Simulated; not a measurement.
# Si2GeC3: one candidate of a structure search, part 4 of 4

Where does this trial cell of Si2GeC3 go when cell and atoms are let free?

DFT PBE, scalar-relativistic, plane waves, PAW. Earlier steps stand in the parts before.

## (5) Full relaxation

The end of the coarse run is made exact in the group found at a tolerance of 0.06 Å and reduced to its primitive cell.

input.yaml

```yaml
crystal:
  lattice:
    - [4.4197011412, 0.0, 0.0]
    - [-2.2098505706, 3.8275734654, 0.0]
    - [0.0, 0.0, 3.9251655642]
  atoms:
    - { symbol: Si, position: [0.3333333333, 0.6666666667, 0.5] }
    - { symbol: Si, position: [0.6666666667, 0.3333333333, 0.5] }
    - { symbol: Ge, position: [0.0, 0.0, 0.5] }
    - { symbol: C, position: [0.3333333333, 0.6666666667, 0.0] }
    - { symbol: C, position: [0.6666666667, 0.3333333333, 0.0] }
    - { symbol: C, position: [0.0, 0.0, 0.0] }
basis:
  ecutwfc: 420
kpoints:
  mp_grid: { grid: [12, 12, 10] }
hamiltonian:
  xc: pbe
scf:
  occupations: { method: gaussian, width: 0.1 }
output:
  forces: true
  stress: true
  eigenvalues: true
relax:
  adjacent_minimum: "off"
  f_tol: 0.01
  max_steps: 80
  cell: { stress_tol: 0.05 }
```

Command:

```console
> dft run input.yaml --threads 1 --pin off --max-ram 2560MiB --backend cpu --events-out ev --progress --plain --runs-dir out
```

What it wrote:

```text
Warning: RAYON_NUM_THREADS=1 ignored (pool sized by the plan → 1); use --threads N
Engine: dft, aarch64-unknown-linux-gnu
Pseudopotentials: kind: paw
Pseudopotential: Si, paw, valence charge 4, recommended cutoff 420 eV (normal), Si.paw
Pseudopotential: Ge, paw, valence charge 14, recommended cutoff 420 eV (normal), Ge.paw
Pseudopotential: C, paw, valence charge 4, recommended cutoff 420 eV (normal), C.paw
Functional definition: PBE
  parameter kappa = 0.804
  parameter beta = 0.06672455060314922
  exchange = pbe_x(kappa = kappa, mu = beta*pi^2/3)
  correlation = pbe_c(beta = beta)
Crystal: 6 atoms, lattice volume = 66.401 Å³
Basis set: ecut = 420 eV, 1315 PW (Γ), exchange–correlation on 60×60×54 points (8 copies of the dense FFT grid, shifted against one another)
Bands: 23, of which v1, the nominal top of the filled ones, is band 17 counted from 1 (16 counted from 0)
Symmetry: 24 space group operations
Space group: P6/mmm (ITA 191), of the structure as read, at distance tolerance 4.0e-5 Å
k-points: 114 of 1440
Non-local potential: Si, projectors of the file, l = 0: 2, l = 1: 2, l = 2: 2
Non-local potential: Ge, projectors of the file, l = 0: 2, l = 1: 2, l = 2: 3, l = 3: 1
Non-local potential: C, projectors of the file, l = 0: 2, l = 1: 2, l = 2: 1
PAW form: soft (Blöchl's): semilocal exchange-correlation on the pseudo side does not see the compensation charge
PAW one-centre angular grid: Si, 110 points (default); XC on 64 Gauss nodes
PAW one-centre angular grid: Ge, 590 points (default); XC on 64 Gauss nodes
PAW one-centre angular grid: C, 110 points (default); XC on 64 Gauss nodes
Initial density: superposition of atomic densities (neutral atoms: chi_scale 0, normalization atom), corrected by the library's trained network
Initial wavefunctions: pseudopotential atomic-orbital guess
Functional: x = pbe(κ = 0.804, μ = 0.2195149727645171), c = pbe(β = 0.06672455060314922)
SCF iter   1: F=—  HF=-6307.950019 eV  |F-HF|=—  |Δ(HF+E_count)|=         —  Δρ=6.24e-3  dr2=5.93e-2  ethr=1.77e-3  ⟨swp⟩=6.0  Hψ=12975  notcnv=0
preconditioner: auto → Kerker (q_TF=auto, 2.440 Å⁻¹)  [metal: Δε(μ)=0.003 eV  Ē_g=14.108 eV  σ=0.100 eV  W_gap=0.02  n_scr=20 (ndim 8)  ℏωp=26.6 eV  f_vac=0.000  D(μ)=2.87/eV (n_scr^D=20)]
SCF iter   2: F=—  HF=-6307.940870 eV  |F-HF|=—  |Δ(HF+E_count)|=   9.15e-3  Δρ=3.17e-3  dr2=1.52e-2  ethr=1.74e-4  ⟨swp⟩=1.0  Hψ=3535  notcnv=0
SCF iter   3: F=—  HF=-6307.937380 eV  |F-HF|=—  |Δ(HF+E_count)|=   3.49e-3  Δρ=7.03e-4  dr2=4.77e-4  ethr=4.46e-5  ⟨swp⟩=2.3  Hψ=3417  notcnv=0
SCF iter   4: F=—  HF=-6307.937297 eV  |F-HF|=—  |Δ(HF+E_count)|=   8.33e-5  Δρ=3.20e-4  dr2=4.72e-5  ethr=1.40e-6  ⟨swp⟩=2.2  Hψ=4410  notcnv=0
SCF iter   5: F=—  HF=-6307.937218 eV  |F-HF|=—  |Δ(HF+E_count)|=   7.88e-5  Δρ=1.04e-4  dr2=5.71e-6  ethr=1.39e-7  ⟨swp⟩=2.0  Hψ=4437  notcnv=0
SCF iter   6: F=—  HF=-6307.937125 eV  |F-HF|=—  |Δ(HF+E_count)|=   9.22e-5  Δρ=2.37e-5  dr2=3.41e-7  ethr=1.68e-8  ⟨swp⟩=2.4  Hψ=4057  notcnv=0
SCF iter   7: F=-6307.937125 eV  HF=-6307.937125 eV  |F-HF|=5.14e-9  |Δ(HF+E_count)|=   2.46e-8  Δρ=2.80e-6  dr2=4.70e-9  ethr=2.94e-10  ⟨swp⟩=7.5  Hψ=10260  notcnv=0
SCF 1 converged in 7 iterations: F = -6307.937125 eV  dr2 = 4.70e-9
relax step   1: F+E_penalty+E_count = -6307.93712549 eV  Δ(F+E_penalty+E_count) = +0.000e0 eV  max|allowed force component| = 2.082e-17 eV/Å  Δτ_max = 0.0000 Å  P = +0.219 GPa  Ω = 66.401 Å³  (7 SCF iters, dr2 threshold 1.00e-7 eV, accepted)
Crystal: 6 atoms, lattice volume = 66.106 Å³
Basis set: ecut = 420 eV, 1291 PW (Γ), exchange–correlation on 60×60×54 points (8 copies of the dense FFT grid, shifted against one another)
Initial density: handed on by an earlier stage of this run
Initial wavefunctions: those handed on with the density
iter 1 solved again at ethr=4.80e-6 eV; its pass at ethr=3.10e-3 eV (dr2=1.63e-3 eV) is discarded
SCF iter   1: F=—  HF=-6307.944626 eV  |F-HF|=—  |Δ(HF+E_count)|=         —  Δρ=1.11e-3  dr2=1.71e-3  ethr=4.80e-6  ⟨swp⟩=2.1  Hψ=14185  notcnv=0
preconditioner: auto → Kerker (q_TF=auto, 2.442 Å⁻¹)  [metal: Δε(μ)=0.029 eV  Ē_g=14.190 eV  σ=0.100 eV  W_gap=0.16  n_scr=20 (ndim 8)  ℏωp=26.6 eV  f_vac=0.000  D(μ)=2.11/eV (n_scr^D=20)]
SCF iter   2: F=—  HF=-6307.944372 eV  |F-HF|=—  |Δ(HF+E_count)|=   2.54e-4  Δρ=5.80e-4  dr2=4.77e-4  ethr=4.80e-6  ⟨swp⟩=1.1  Hψ=2629  notcnv=0
SCF iter   3: F=—  HF=-6307.944156 eV  |F-HF|=—  |Δ(HF+E_count)|=   2.16e-4  Δρ=1.05e-4  dr2=1.22e-5  ethr=1.40e-6  ⟨swp⟩=2.2  Hψ=3564  notcnv=0
SCF iter   4: F=—  HF=-6307.944152 eV  |F-HF|=—  |Δ(HF+E_count)|=   3.62e-6  Δρ=4.66e-5  dr2=9.58e-7  ethr=3.58e-8  ⟨swp⟩=2.3  Hψ=4415  notcnv=0
iter 5 did not close the SCF: its close was put off for the readings that it lacked (scf_convergence_deferred on its scf_iter line)
SCF iter   5: F=-6307.944151 eV  HF=-6307.944151 eV  |F-HF|=1.33e-8  |Δ(HF+E_count)|=   1.04e-6  Δρ=1.71e-5  dr2=1.01e-7  ethr=2.82e-9  ⟨swp⟩=2.0  Hψ=4514  notcnv=0
SCF iter   6: F=-6307.944151 eV  HF=-6307.944151 eV  |F-HF|=5.24e-9  |Δ(HF+E_count)|=   3.14e-8  Δρ=2.84e-6  dr2=7.51e-9  ethr=2.96e-10  ⟨swp⟩=2.1  Hψ=7807  notcnv=0
SCF 2 converged in 6 iterations: F = -6307.944151 eV  dr2 = 7.51e-9
relax step   2: F+E_penalty+E_count = -6307.94415147 eV  Δ(F+E_penalty+E_count) = -7.026e-3 eV  max|allowed force component| = 7.842e-17 eV/Å  Δτ_max = 0.0000 Å  P = +0.495 GPa  Ω = 66.106 Å³  energy of the carried Pulay correction = +3.191e-4 eV  (6 SCF iters, dr2 threshold 6.00e-7 eV, accepted)
Crystal: 6 atoms, lattice volume = 66.231 Å³
iter 1 solved again at ethr=1.37e-5 eV; its pass at ethr=3.10e-3 eV (dr2=4.65e-3 eV) is discarded
SCF iter   1: F=—  HF=-6307.947589 eV  |F-HF|=—  |Δ(HF+E_count)|=         —  Δρ=2.06e-3  dr2=4.81e-3  ethr=1.37e-5  ⟨swp⟩=1.6  Hψ=14232  notcnv=0
preconditioner: auto → Kerker (q_TF=auto, 2.441 Å⁻¹)  [metal: Δε(μ)=0.012 eV  Ē_g=14.190 eV  σ=0.100 eV  W_gap=0.07  n_scr=20 (ndim 8)  ℏωp=26.6 eV  f_vac=0.000  D(μ)=1.73/eV (n_scr^D=8)]
SCF iter   2: F=—  HF=-6307.946769 eV  |F-HF|=—  |Δ(HF+E_count)|=   8.20e-4  Δρ=1.01e-3  dr2=1.16e-3  ethr=1.37e-5  ⟨swp⟩=1.1  Hψ=2631  notcnv=0
SCF iter   3: F=—  HF=-6307.946469 eV  |F-HF|=—  |Δ(HF+E_count)|=   3.01e-4  Δρ=1.51e-4  dr2=1.69e-5  ethr=3.42e-6  ⟨swp⟩=2.3  Hψ=3448  notcnv=0
SCF iter   4: F=—  HF=-6307.946342 eV  |F-HF|=—  |Δ(HF+E_count)|=   1.27e-4  Δρ=5.41e-5  dr2=1.20e-6  ethr=4.96e-8  ⟨swp⟩=2.0  Hψ=4504  notcnv=0
iter 5 did not close the SCF: its close was put off for the readings that it lacked (scf_convergence_deferred on its scf_iter line)
SCF iter   5: F=-6307.946339 eV  HF=-6307.946339 eV  |F-HF|=4.19e-8  |Δ(HF+E_count)|=   2.07e-6  Δρ=1.37e-5  dr2=9.23e-8  ethr=3.54e-9  ⟨swp⟩=2.0  Hψ=4490  notcnv=0
SCF iter   6: F=-6307.946339 eV  HF=-6307.946339 eV  |F-HF|=4.11e-9  |Δ(HF+E_count)|=   1.08e-8  Δρ=3.28e-6  dr2=6.72e-9  ethr=2.71e-10  ⟨swp⟩=2.1  Hψ=8526  notcnv=0
SCF 3 converged in 6 iterations: F = -6307.946339 eV  dr2 = 6.72e-9
relax step   3: F+E_penalty+E_count = -6307.94633943 eV  Δ(F+E_penalty+E_count) = -2.188e-3 eV  max|allowed force component| = 1.604e-16 eV/Å  Δτ_max = 0.0000 Å  P = -0.558 GPa  Ω = 66.231 Å³  energy of the carried Pulay correction = -7.388e-5 eV  (6 SCF iters, dr2 threshold 6.00e-7 eV, accepted)
Crystal: 6 atoms, lattice volume = 66.067 Å³
iter 1 solved again at ethr=1.31e-6 eV; its pass at ethr=3.10e-3 eV (dr2=4.47e-4 eV) is discarded
SCF iter   1: F=—  HF=-6307.947933 eV  |F-HF|=—  |Δ(HF+E_count)|=         —  Δρ=7.65e-4  dr2=4.93e-4  ethr=1.31e-6  ⟨swp⟩=2.1  Hψ=13902  notcnv=0
preconditioner: auto → Kerker (q_TF=auto, 2.442 Å⁻¹)  [metal: Δε(μ)=0.048 eV  Ē_g=14.188 eV  σ=0.100 eV  W_gap=0.26  n_scr=20 (ndim 8)  ℏωp=26.6 eV  f_vac=0.000  D(μ)=1.75/eV (n_scr^D=8)]
SCF iter   2: F=—  HF=-6307.947725 eV  |F-HF|=—  |Δ(HF+E_count)|=   2.07e-4  Δρ=3.80e-4  dr2=1.17e-4  ethr=1.31e-6  ⟨swp⟩=1.1  Hψ=2649  notcnv=0
SCF iter   3: F=—  HF=-6307.947690 eV  |F-HF|=—  |Δ(HF+E_count)|=   3.56e-5  Δρ=5.37e-5  dr2=1.78e-6  ethr=3.44e-7  ⟨swp⟩=2.4  Hψ=3564  notcnv=0
iter 4 did not close the SCF: its close was put off for the readings that it lacked (scf_convergence_deferred on its scf_iter line)
SCF iter   4: F=-6307.947689 eV  HF=-6307.947690 eV  |F-HF|=4.93e-7  |Δ(HF+E_count)|=   4.09e-7  Δρ=1.75e-5  dr2=1.61e-7  ethr=5.23e-9  ⟨swp⟩=2.0  Hψ=4530  notcnv=0
iter 5 did not close the SCF: its close was put off for the readings that it lacked (scf_convergence_deferred on its scf_iter line)
SCF iter   5: F=-6307.947689 eV  HF=-6307.947689 eV  |F-HF|=1.13e-8  |Δ(HF+E_count)|=   2.01e-7  Δρ=6.46e-6  dr2=2.55e-8  ethr=4.74e-10  ⟨swp⟩=2.1  Hψ=4414  notcnv=0
SCF iter   6: F=-6307.947689 eV  HF=-6307.947689 eV  |F-HF|=1.26e-9  |Δ(HF+E_count)|=  4.56e-10  Δρ=1.83e-6  dr2=2.06e-9  ethr=7.49e-11  ⟨swp⟩=1.9  Hψ=7105  notcnv=0
SCF 4 converged in 6 iterations: F = -6307.947689 eV  dr2 = 2.06e-9
relax step   4: F+E_penalty+E_count = -6307.94768933 eV  Δ(F+E_penalty+E_count) = -1.350e-3 eV  max|allowed force component| = 1.117e-16 eV/Å  Δτ_max = 0.0000 Å  P = +0.047 GPa  Ω = 66.067 Å³  energy of the carried Pulay correction = +2.307e-4 eV  (6 SCF iters, dr2 threshold 6.00e-7 eV, accepted)
Crystal: 6 atoms, lattice volume = 66.095 Å³
iter 1 solved again at ethr=4.15e-9 eV; its pass at ethr=3.10e-3 eV (dr2=1.41e-6 eV) is discarded
SCF iter   1: F=—  HF=-6307.947768 eV  |F-HF|=—  |Δ(HF+E_count)|=         —  Δρ=3.75e-5  dr2=1.41e-6  ethr=4.15e-9  ⟨swp⟩=2.3  Hψ=14096  notcnv=0
preconditioner: auto → Kerker (q_TF=auto, 2.442 Å⁻¹)  [metal: Δε(μ)=0.048 eV  Ē_g=14.189 eV  σ=0.100 eV  W_gap=0.27  n_scr=20 (ndim 8)  ℏωp=26.6 eV  f_vac=0.000  D(μ)=1.76/eV (n_scr^D=8)]
SCF iter   2: F=—  HF=-6307.947654 eV  |F-HF|=—  |Δ(HF+E_count)|=   1.13e-4  Δρ=2.26e-5  dr2=5.37e-7  ethr=4.13e-9  ⟨swp⟩=2.1  Hψ=3848  notcnv=0
SCF iter   3: F=—  HF=-6307.947654 eV  |F-HF|=—  |Δ(HF+E_count)|=   1.38e-7  Δρ=4.86e-6  dr2=1.11e-8  ethr=1.58e-9  ⟨swp⟩=2.4  Hψ=3939  notcnv=0
iter 4 did not close the SCF: its close was put off for the readings that it lacked (scf_convergence_deferred on its scf_iter line)
SCF iter   4: F=-6307.947654 eV  HF=-6307.947654 eV  |F-HF|=4.83e-10  |Δ(HF+E_count)|=   2.17e-9  Δρ=2.41e-6  dr2=2.15e-9  ethr=3.25e-11  ⟨swp⟩=2.7  Hψ=4503  notcnv=0
iter 5 did not close the SCF: its close was put off for the readings that it lacked (scf_convergence_deferred on its scf_iter line)
SCF iter   5: F=-6307.947654 eV  HF=-6307.947654 eV  |F-HF|=5.19e-10  |Δ(HF+E_count)|=  1.30e-10  Δρ=7.63e-7  dr2=3.38e-10  ethr=6.33e-12  ⟨swp⟩=2.9  Hψ=4552  notcnv=0
SCF iter   6: F=-6307.947654 eV  HF=-6307.947654 eV  |F-HF|=9.09e-13  |Δ(HF+E_count)|=  1.72e-10  Δρ=1.48e-7  dr2=7.39e-12  ethr=1.00e-12  ⟨swp⟩=1.4  Hψ=7645  notcnv=0
SCF 5 converged in 6 iterations: F = -6307.947654 eV  dr2 = 7.39e-12
relax step   5: F+E_penalty+E_count = -6307.94765392 eV  Δ(F+E_penalty+E_count) = +3.541e-5 eV  max|allowed force component| = 6.939e-17 eV/Å  Δτ_max = 0.0000 Å  P = -0.011 GPa  Ω = 66.095 Å³  energy of the carried Pulay correction = +1.922e-4 eV  (6 SCF iters, dr2 threshold 6.69e-9 eV, accepted)
Initial wavefunctions: pseudopotential atomic-orbital guess (no wavefunctions were taken with the density)
iter 1 solved again at ethr=6.38e-7 eV; its pass at ethr=3.10e-3 eV (dr2=2.17e-4 eV) is discarded
SCF iter   1: F=—  HF=-6307.947372 eV  |F-HF|=—  |Δ(HF+E_count)|=         —  Δρ=3.37e-4  dr2=1.60e-6  ethr=6.38e-7  ⟨swp⟩=2.3  Hψ=18549  notcnv=0
SCF iter   2: F=—  HF=-6307.947449 eV  |F-HF|=—  |Δ(HF+E_count)|=   7.63e-5  Δρ=1.71e-4  dr2=4.16e-7  ethr=4.71e-9  ⟨swp⟩=2.1  Hψ=3932  notcnv=0
SCF iter   3: F=—  HF=-6307.947515 eV  |F-HF|=—  |Δ(HF+E_count)|=   6.64e-5  Δρ=2.55e-6  dr2=9.15e-10  ethr=1.22e-9  ⟨swp⟩=1.0  Hψ=2622  notcnv=0
SCF iter   4: F=—  HF=-6307.947515 eV  |F-HF|=—  |Δ(HF+E_count)|=   5.73e-9  Δρ=9.72e-7  dr2=2.22e-10  ethr=2.69e-12  ⟨swp⟩=2.0  Hψ=4489  notcnv=0
SCF iter   5: F=—  HF=-6307.947515 eV  |F-HF|=—  |Δ(HF+E_count)|=  6.28e-11  Δρ=6.14e-7  dr2=8.59e-11  ethr=1.00e-12  ⟨swp⟩=2.0  Hψ=3192  notcnv=0
SCF iter   6: F=-6307.947515 eV  HF=-6307.947515 eV  |F-HF|=1.82e-12  |Δ(HF+E_count)|=  5.09e-11  Δρ=3.85e-8  dr2=4.09e-13  ethr=1.00e-12  ⟨swp⟩=4.0  Hψ=8261  notcnv=0
SCF 6 converged in 6 iterations: F = -6307.947515 eV  dr2 = 4.09e-13
relax step   6: F+E_penalty+E_count = -6307.94751495 eV  Δ(F+E_penalty+E_count) = +1.390e-4 eV  max|allowed force component| = 8.018e-17 eV/Å  Δτ_max = 0.0000 Å  P = -0.017 GPa  Ω = 66.095 Å³  stress off target by 3.74e-2 GPa  SCF on the basis re-selected at this cell (its energy is not comparable with the rows above)  (6 SCF iters)
basis re-selected at this cell: Δ(F+E_penalty+E_count) = +1.390e-4 eV, ΔP = -0.005 GPa vs the last step (what re-selecting the basis moved, of the pressure what is left beyond the Pulay correction that the steps carried, after the strain that the cell walked since its last selection, with what the two solves' SCF thresholds leave and, on support functions, any second-order correction that the steps lacked; it is no measure of the basis error at this ecutwfc). This SCF's stress stands 3.74e-2 GPa from its target on what of the cell is left free (relax.cell.stress_tol is 5.00e-2 GPa) and its largest allowed force component is 8.02e-17 eV/Å (relax.f_tol is 1.00e-2 eV/Å): within both
SCF converged after 6 iterations
Free energy (F): -6307.947515 eV
Harris-Foulkes:  -6307.947515 eV  (|F-HF|=1.82e-12)
Internal energy: -6307.938736 eV  (E = F + TS)
E sigma→0 (E₀):  -6307.943125 eV
Entropy (-TS):   -0.008779 eV (-1.463 meV/atom)
Fermi energy:    10.621701 eV
--- Per-component energies (eV) ---
  E_band       = -31.981010
  E_kinetic    = 442.600137
  E_local      = -2668.607336  (includes V_loc(G=0)·N_el)
  E_nonlocal   = 553.623988
  E_hartree    = 1154.810229
  E_xc         = -327.569139
  E_vxc        = -333.766729  (∫ρ·V_xc dr)
  E_paw        = -3340.669579  (= ΣΔE_a)
  E_vpaw       = -335.451881  (= ΣTr[D̂ρ^β])
  E_aug_tail   = 0.000338  (compensation charges beyond the density's cutoff)
  E_ewald      = -2122.127375
  E_smearing   = -0.008779  (= −TS)
  E_closure    = -0.000000  (closes the sum)
  Σ components = -6307.947515   (vs F -6307.947515, Δ=0.00e0)
--- Forces (eV/Å), atoms counted from 1 ---
  atom   1  Si     0.00000000     0.00000000    -0.00000000
  atom   2  Si    -0.00000000    -0.00000000     0.00000000
  atom   3  Ge     0.00000000     0.00000000     0.00000000
  atom   4  C     -0.00000000    -0.00000000     0.00000000
  atom   5  C      0.00000000     0.00000000    -0.00000000
  atom   6  C      0.00000000    -0.00000000     0.00000000
  max |Σ_I F_I| component: 1.85e-17 eV/Å
--- Stress (GPa, compression-positive) ---
       -0.037444       0.000000      -0.000000
       -0.000000      -0.037444      -0.000000
       -0.000000      -0.000000       0.025000
  P = ⅓ Tr σ = -0.0166 GPa (-0.166 kbar)
--- Band table (eV; the first three rows and the last of 114) ---
  k-point 0: bands = ["-14.0135", "-14.0135", "-13.9992", "-13.9085", "-13.9085", "-5.0769", "1.2846", "1.5011", "3.2978", "3.4534", "5.6568", "5.6568", "5.8755", "5.8755", "7.4511", "7.5796", "11.7702", "11.7702", "11.9622", "11.9622", "12.2451", "12.8965", "14.7687"]
  k-point 1: bands = ["-14.0135", "-14.0135", "-13.9979", "-13.9090", "-13.9090", "-4.9911", "1.2731", "1.5558", "1.8963", "5.0394", "5.7453", "5.7453", "5.9581", "5.9581", "7.1207", "7.3061", "11.4403", "11.4403", "11.5830", "11.5830", "12.7193", "13.2878", "14.7817"]
  k-point 2: bands = ["-14.0134", "-14.0134", "-13.9948", "-13.9103", "-13.9103", "-4.7338", "0.3361", "1.5782", "1.7118", "6.0093", "6.0093", "6.2054", "6.2054", "6.3443", "6.6773", "6.8530", "10.6441", "10.6441", "10.7172", "10.7172", "13.8611", "14.2649", "14.8198"]
  k-point 113: bands = ["-14.0111", "-14.0111", "-13.9825", "-13.9152", "-13.9152", "-0.4924", "-0.2884", "-0.2884", "-0.2495", "0.6110", "0.6110", "8.5867", "8.6899", "8.6899", "9.1177", "9.1177", "9.3533", "13.4196", "13.4458", "13.4458", "14.6139", "14.6601", "14.6601"]
--- Relaxed structure (5 steps of the walk, 5 accepted, 1 SCFs on fresh bases) ---
  F+E_penalty+E_count = -6307.94751495 eV   max|allowed force component| = 8.018e-17 eV/Å   (the final SCF, on the basis selected at the relaxed cell)
  cell:  # Å, volume = 66.0951 Å³
    - [4.392672946902129, -1.1631313180024038e-32, 2.2071467781370916e-33]
    - [-2.1963364734510646, 3.8041663625338966, -6.686206929918964e-33]
    - [1.74238357892279e-33, -5.724974616460594e-33, 3.9553106890653065]
  atoms:
    - { symbol: Si, position: [0.3333333333333333, 0.6666666666666666, 0.49999999999999994] }
    - { symbol: Si, position: [0.6666666666666666, 0.3333333333333333, 0.49999999999999994] }
    - { symbol: Ge, position: [1.2863751643723048e-34, 7.495174611943498e-35, 0.49999999999999994] }
    - { symbol: C, position: [0.3333333333333333, 0.6666666666666666, -1.0222126901860746e-35] }
    - { symbol: C, position: [0.6666666666666666, 0.3333333333333333, 1.0222126901861152e-35] }
    - { symbol: C, position: [8.720811427825477e-36, 1.3470348778108258e-34, 6.588873714519077e-83] }
```

Wall time 66 s (1 thread of Arm Neoverse V1, shared host); peak memory 0.44 GiB.

Relaxation path:

```
step  energy from step 1 (eV/cell)  largest force component (eV/Å)  pressure (GPa)  volume (Å³)
   1                        0.0000                          0.0000            0.22        66.40
   2                       -0.0070                          0.0000            0.49        66.11
   3                       -0.0092                          0.0000           -0.56        66.23
   4                       -0.0106                          0.0000            0.05        66.07
   5                       -0.0105                          0.0000           -0.01        66.10
   6                       -0.0104                          0.0000           -0.02        66.10
```

Step 1 is the start. Step 6 repeats the geometry before it on a plane-wave basis chosen anew for that cell, so its energy need not be comparable with the rows above.

|  | before | after | change |
| --- | --- | --- | --- |
| a (Å) | 4.420 | 4.393 | -0.6 % |
| b (Å) | 4.420 | 4.393 | -0.6 % |
| c (Å) | 3.925 | 3.955 | +0.8 % |
| volume (Å³/atom) | 11.07 | 11.02 | -0.5 % |
| shortest distance (Å) | 1.963 | 1.978 | +0.8 % |
| space group (0.01 Å) | P6/mmm | P6/mmm | same |

Forces and stress were held to the start's 24 operations: a distortion of lower symmetry was not tested.

## (6) Changing settings: ecutwfc 40.4 Ry, occupations.method methfessel_paxton, occupations.width 0.15

input.yaml

```yaml
crystal:
  lattice:
    - [4.3926729469, 0.0, 0.0]
    - [-2.1963364735, 3.8041663625, 0.0]
    - [0.0, 0.0, 3.9553106891]
  atoms:
    - { symbol: Si, position: [0.3333333333, 0.6666666667, 0.5] }
    - { symbol: Si, position: [0.6666666667, 0.3333333333, 0.5] }
    - { symbol: Ge, position: [0.0, 0.0, 0.5] }
    - { symbol: C, position: [0.3333333333, 0.6666666667, 0.0] }
    - { symbol: C, position: [0.6666666667, 0.3333333333, 0.0] }
    - { symbol: C, position: [0.0, 0.0, 0.0] }
basis:
  ecutwfc: "40.4 Ry"
kpoints:
  mp_grid: { grid: [12, 12, 10] }
hamiltonian:
  xc: pbe
scf:
  occupations: { method: methfessel_paxton, width: 0.15 }
output:
  forces: true
  eigenvalues: true
  stress: true
```

Command:

```console
> dft run input.yaml --threads 1 --pin off --max-ram 2560MiB --backend cpu --events-out ev --progress --plain --runs-dir out
```

What it wrote (excerpt; [...] marks lines left out):

```text
Warning: RAYON_NUM_THREADS=1 ignored (pool sized by the plan → 1); use --threads N
[...]
[... 5 set-up lines as earlier in the session ...]
[...]
Crystal: 6 atoms, lattice volume = 66.095 Å³
[...]
  atom   3  Ge     0.00000000    -0.00000000     0.00000000
  atom   4  C     -0.00000000     0.00000000     0.00000000
  atom   5  C      0.00000000    -0.00000000     0.00000000
  atom   6  C      0.00000000     0.00000000     0.00000000
[...]
--- Stress (GPa, compression-positive) ---
       -0.137157      -0.000000       0.000000
       -0.000000      -0.137157      -0.000000
        0.000000      -0.000000       0.198060
  P = ⅓ Tr σ = -0.0254 GPa (-0.254 kbar)
--- Band table (eV; the first three rows and the last of 114) ---
[... band rows left out ...]
[...]
```

Wall time 14 s (1 thread of Arm Neoverse V1, shared host); peak memory 0.48 GiB.

```csv
run,ending,energy change,pressure (GPa),gap (eV),force (eV/Å),cycles,time
step 5,converged,0,0.0,0.00,0.00,-,66 s
variant,converged,-1.6 meV/atom (σ→0),0.0,0.00,0.00,7,14 s
```

Changing the cutoff and smearing moves the energy by -1.6 meV/atom (σ→0 values). More than one kind of setting changed, and this run alone doesn't tell their shares apart.

## (7) What came out

This closing draws on all 4 parts. Changes of volume or cell count from the first structure of part 1.

```
                              quantity                                                                       value
symmetry at the end (tolerance 0.05 Å)                                                space group P6/mmm (No. 191)
                     conventional cell  a = 4.393 Å, b = 4.393 Å, c = 3.955 Å, α = 90.00°, β = 90.00°, γ = 120.00°
                                volume                                                               11.02 Å³/atom
              energy over the elements                                                               +1.91 eV/atom
                       gap on the mesh                                                                none (metal)
```

In words: The space group P6/mmm (No. 191) is kept, and the volume per atom shrinks by 58.1 % from the first guess. With a positive formation energy it can't be a ground state. No finished test with a distortion of lower symmetry is shown, so the end may be a saddle point.
